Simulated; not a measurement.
# Mn (omega type): a relaxation

Aim: a sound relaxation of Mn (omega type). The structure is shown as the input types it.

Method: DFT, PBE, PAW with the program's default frozen-core files, scalar-relativistic, computed with an electronic-structure code.

## 1. The run

File input.yaml:

```yaml
crystal:
  lattice:
    - [3.2521537691, 0.0, 0.0]
    - [-1.6260768846, 2.8164477811, 0.0]
    - [0.0, 0.0, 2.0474506058]
  atoms:
    - { symbol: MNx, position: [0.0, 0.0, 0.0], spin: 3.0 }
    - { symbol: Mn, position: [0.3333333333, 0.6666666667, 0.5], spin: 3.0 }
    - { symbol: Mn, position: [0.6666666667, 0.3333333333, 0.5], spin: 3.0 }
magnetization:
  spin_polarized: true
kpoints:
  mp_grid: { grid: [9, 9, 12] }
scf:
  occupations: { method: fermi_dirac, width: 0.05 }
  max_iter: 100
hamiltonian:
  xc: pbe
  pseudopotentials: { kind: paw }
output:
  forces: true
  stress: true
relax:
  f_tol: 0.005
  max_steps: 30
  cell: { stress_tol: 0.38, fix: [volume] }
```

Command:

```sh
> dft run input.yaml --threads 2 --pin off --max-ram 6144MiB --backend cpu --events-out ev --progress --plain --runs-dir out
```

What happens when this is run?

The program refused the input before any cycle. It says: «line 7 column 17: `MNx` is not an element symbol (H … Og, case-exact)»

The element symbol can't be resolved, so no basis or potential can be found for that atom.

What to do: write the element's symbol correctly.

The run behind this (3 atoms in its input) lasted 0.02 s of wall time on 2 threads of Arm Neoverse V1. The host was shared, and the program was a development build.
